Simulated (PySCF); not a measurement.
# CH10B3N3Si: runs on many settings

Aim: see how CH10B3N3Si (`[SiH3]CB1NBNBN1`) answers to the choice of functional, basis, grid and SCF options, and what happens with inputs that are wrong on purpose.

The runs use PySCF 2.14.0, with density-fitted response routines of our own; the level of theory stands in each step. All values are computed, except where a source is named. Atoms count from 0, in the outputs and in this text.

## Step 1: The starting structure

18 atoms, charge 0, multiplicity 1; geometry from: GFN2-xTB.

Bonds of the start (Å): Si0–C1 1.90, C1–B2 1.58, B2–N3 1.42, N3–B4 1.42, B4–N5 1.42, N5–B6 1.42, B6–N7 1.42, N7–B2 1.42, Si0–H8 1.47, Si0–H9 1.47, Si0–H10 1.47, C1–H11 1.09, C1–H12 1.09, N3–H13 1.01, B4–H14 1.18, N5–H15 1.01, B6–H16 1.17, N7–H17 1.01.

## Step 2: Spin-spin couplings: B3LPY/pcSseg-0

Job settings and geometry (Å):

```
{"job": {"kind": "j", "xc": "B3LPY", "basis": "pcSseg-0", "scf": {"guess": "random", "max_cycle": 97}}, "charge": 0, "multiplicity": 1}
Si     2.720213     0.303591     0.538256
C      1.530545    -0.949841    -0.249987
B      0.034447    -0.433951    -0.198393
N     -0.471877     0.471671    -1.170953
B     -1.787481     0.992451    -1.137581
N     -2.619916     0.566612    -0.072130
B     -2.187520    -0.330589     0.935957
N     -0.858099    -0.808389     0.842780
H      2.411256     0.500439     1.958837
H      4.096377    -0.199589     0.427176
H      2.642251     1.595321    -0.153202
H      1.644914    -1.903949     0.266842
H      1.853119    -1.115807    -1.279230
H      0.143115     0.762902    -1.915852
H     -2.172841     1.742674    -1.956110
H     -3.562445     0.921904    -0.027493
H     -2.899993    -0.664300     1.808564
H     -0.524823    -1.444833     1.550868
```

Method: B3LPY/pcSseg-0.

The run is started by

```console
$ OMP_NUM_THREADS=1 python probes_run.py task.json out
```

This one command runs all jobs of the session in turn.

Log:

```text
KeyError: "LibXCFunctional: name 'B3LPY' not found."
```

Wall time 0.85 s (1 thread of Intel Xeon Platinum 8488C, shared host).

Diagnosis: No functional is called B3LPY: the name is misspelt. Cure: type the name correctly.

## Step 3: NMR shieldings: PBE0/6-311G**

Settings changed since step 2:

```diff
@@ -1,2 +1,2 @@
-{"job": {"kind": "j", "xc": "B3LPY", "basis": "pcSseg-0", "scf": {"guess": "random", "max_cycle": 97}}, "charge": 0, "multiplicity": 1}
+{"job": {"kind": "nmr", "xc": "PBE0", "basis": "6-311G**", "pop": true, "scf": {"max_cycle": 97}}, "charge": 0, "multiplicity": 3}
 Si     2.720213     0.303591     0.538256
```

Level: PBE0/6-311G**.

Log:

```text
NotImplementedError: this response code serves closed shells only; the SCF ended at -572.05464774 Eh with <S^2> = 2.0071
```

Wall time 4.9 min (1 thread of Intel Xeon Platinum 8488C, shared host); peak memory 0.8 GiB.

Why it failed: The input makes an open shell, and this response code serves closed shells alone. 

## Step 4: NMR shieldings: revPBE/IGLO-II in acetonitrile

Settings changed since step 3:

```diff
@@ -1,2 +1,2 @@
-{"job": {"kind": "nmr", "xc": "PBE0", "basis": "6-311G**", "pop": true, "scf": {"max_cycle": 97}}, "charge": 0, "multiplicity": 3}
+{"job": {"kind": "nmr", "xc": "revPBE", "basis": "IGLO-II", "solvent": "acetonitrile", "pop": false}, "charge": 0, "multiplicity": 1}
 Si     2.720213     0.303591     0.538256
```

With the program's defaults for keys left out, this is: GIAO revPBE/IGLO-II NMR shielding, non-relativistic, IEF-PCM acetonitrile.

Log:

```text
coarse grid: 15360 points
cycle   1  E = -572.4640386068  dE =  7.072e-01  |g| = 7.970e-01  |ddm| = 3.294e+00
cycle   2  E = -572.1894541775  dE =  2.746e-01  |g| = 1.334e+00  |ddm| = 1.572e+00
cycle   3  E = -572.6085348515  dE = -4.191e-01  |g| = 1.464e-01  |ddm| = 1.078e+00
cycle   4  E = -572.6126113474  dE = -4.076e-03  |g| = 6.755e-02  |ddm| = 1.250e-01
cycle   5  E = -572.6136231789  dE = -1.012e-03  |g| = 1.727e-02  |ddm| = 5.050e-02
cycle   6  E = -572.6136919455  dE = -6.877e-05  |g| = 6.129e-03  |ddm| = 1.590e-02
cycle   7  E = -572.6136998919  dE = -7.946e-06  |g| = 1.565e-03  |ddm| = 4.218e-03
final grid: 143456 points
cycle   8  E = -572.5943808419  dE = -1.778e-04  |g| = 1.300e-02  |ddm| = 4.129e-02
cycle   9  E = -572.5943192589  dE =  6.158e-05  |g| = 2.064e-02  |ddm| = 2.117e-02
cycle  10  E = -572.5944145933  dE = -9.533e-05  |g| = 2.450e-03  |ddm| = 1.388e-02
cycle  11  E = -572.5944156905  dE = -1.097e-06  |g| = 1.083e-03  |ddm| = 1.950e-03
cycle  12  E = -572.5944159538  dE = -2.633e-07  |g| = 2.819e-04  |ddm| = 7.615e-04
cycle  13  E = -572.5944159709  dE = -1.706e-08  |g| = 6.886e-05  |ddm| = 1.964e-04
cycle  14  E = -572.5944159717  dE = -8.347e-10  |g| = 2.536e-05  |ddm| = 4.985e-05
converged SCF energy = -572.5944159717

GIAO shielding tensors (ppm)
atom      isotropic    diamagn.    paramagn.     s11        s22        s33       span
  0 Si     411.336     880.485    -469.148    380.743    389.688    463.577     82.834
  1 C      184.280     247.157     -62.877    171.176    183.326    198.338     27.162
  2 B       69.705     199.052    -129.347     39.369     58.330    111.415     72.046
  3 N      120.541     319.114    -198.573    -15.412    149.053    227.983    243.395
  4 B       75.359     199.317    -123.958     47.432     63.764    114.882     67.450
  5 N      120.952     319.281    -198.330    -22.635    147.815    237.675    260.310
  6 B       75.317     199.312    -123.995     47.426     63.639    114.886     67.460
  7 N      120.728     318.758    -198.030    -14.782    151.278    225.688    240.470
  8 H       27.967      30.500      -2.533     24.755     26.772     32.373      7.617
  9 H       27.624      29.165      -1.541     24.631     25.131     33.109      8.478
 10 H       27.937      30.606      -2.669     24.579     27.027     32.207      7.627
 11 H       31.643      31.304       0.339     27.463     29.830     37.636     10.173
 12 H       31.563      31.189       0.374     27.665     29.508     37.516      9.851
 13 H       26.159      32.853      -6.694     21.780     28.118     28.581      6.801
 14 H       27.305      30.490      -3.185     24.851     27.887     29.176      4.324
 15 H       26.050      29.057      -3.006     22.221     26.057     29.874      7.653
 16 H       27.307      30.304      -2.997     24.860     27.879     29.183      4.323
 17 H       26.150      32.560      -6.410     21.720     28.092     28.638      6.919
```

It took 41 s on 1 thread of Intel Xeon Platinum 8488C, shared host; peak memory 0.99 GiB.

No reference compound was run at this level, so shieldings alone are listed. Atoms listed in one row are averaged.

```csv
atoms,environment,σ (ppm)
C1,sp3 CH2 bonded to B and Si,184.3
H15,"hydrogen on a nitrogen bonded to 2 B, in a 6-membered ring",26.05
"H13, H17","hydrogen on a nitrogen bonded to 2 B, in a 6-membered ring",26.15
"H14, H16","hydrogen on a boron bonded to 2 N, in a 6-membered ring",27.31
"H8, H9, H10",hydrogen on a silicon bonded to C,27.84
"H11, H12",hydrogen on an sp3 CH2 bonded to B and Si,31.60
Si0,"silicon bonded to C, 3 H",411.3
B2,"boron bonded to C, 2 N, in a 6-membered ring",69.7
"B4, B6","boron bonded to 2 N, H, in a 6-membered ring",75.3
"N3, N7","nitrogen bonded to 2 B, H, in a 6-membered ring",120.6
N5,"nitrogen bonded to 2 B, H, in a 6-membered ring",121.0
```

Ring of atoms B2, N3, B4, N5, B6, N7: NICS(0) -2.1, NICS(1) -3.3, NICS(1)zz -6.1 ppm (means of both faces). 

[end of part 1 of 2]
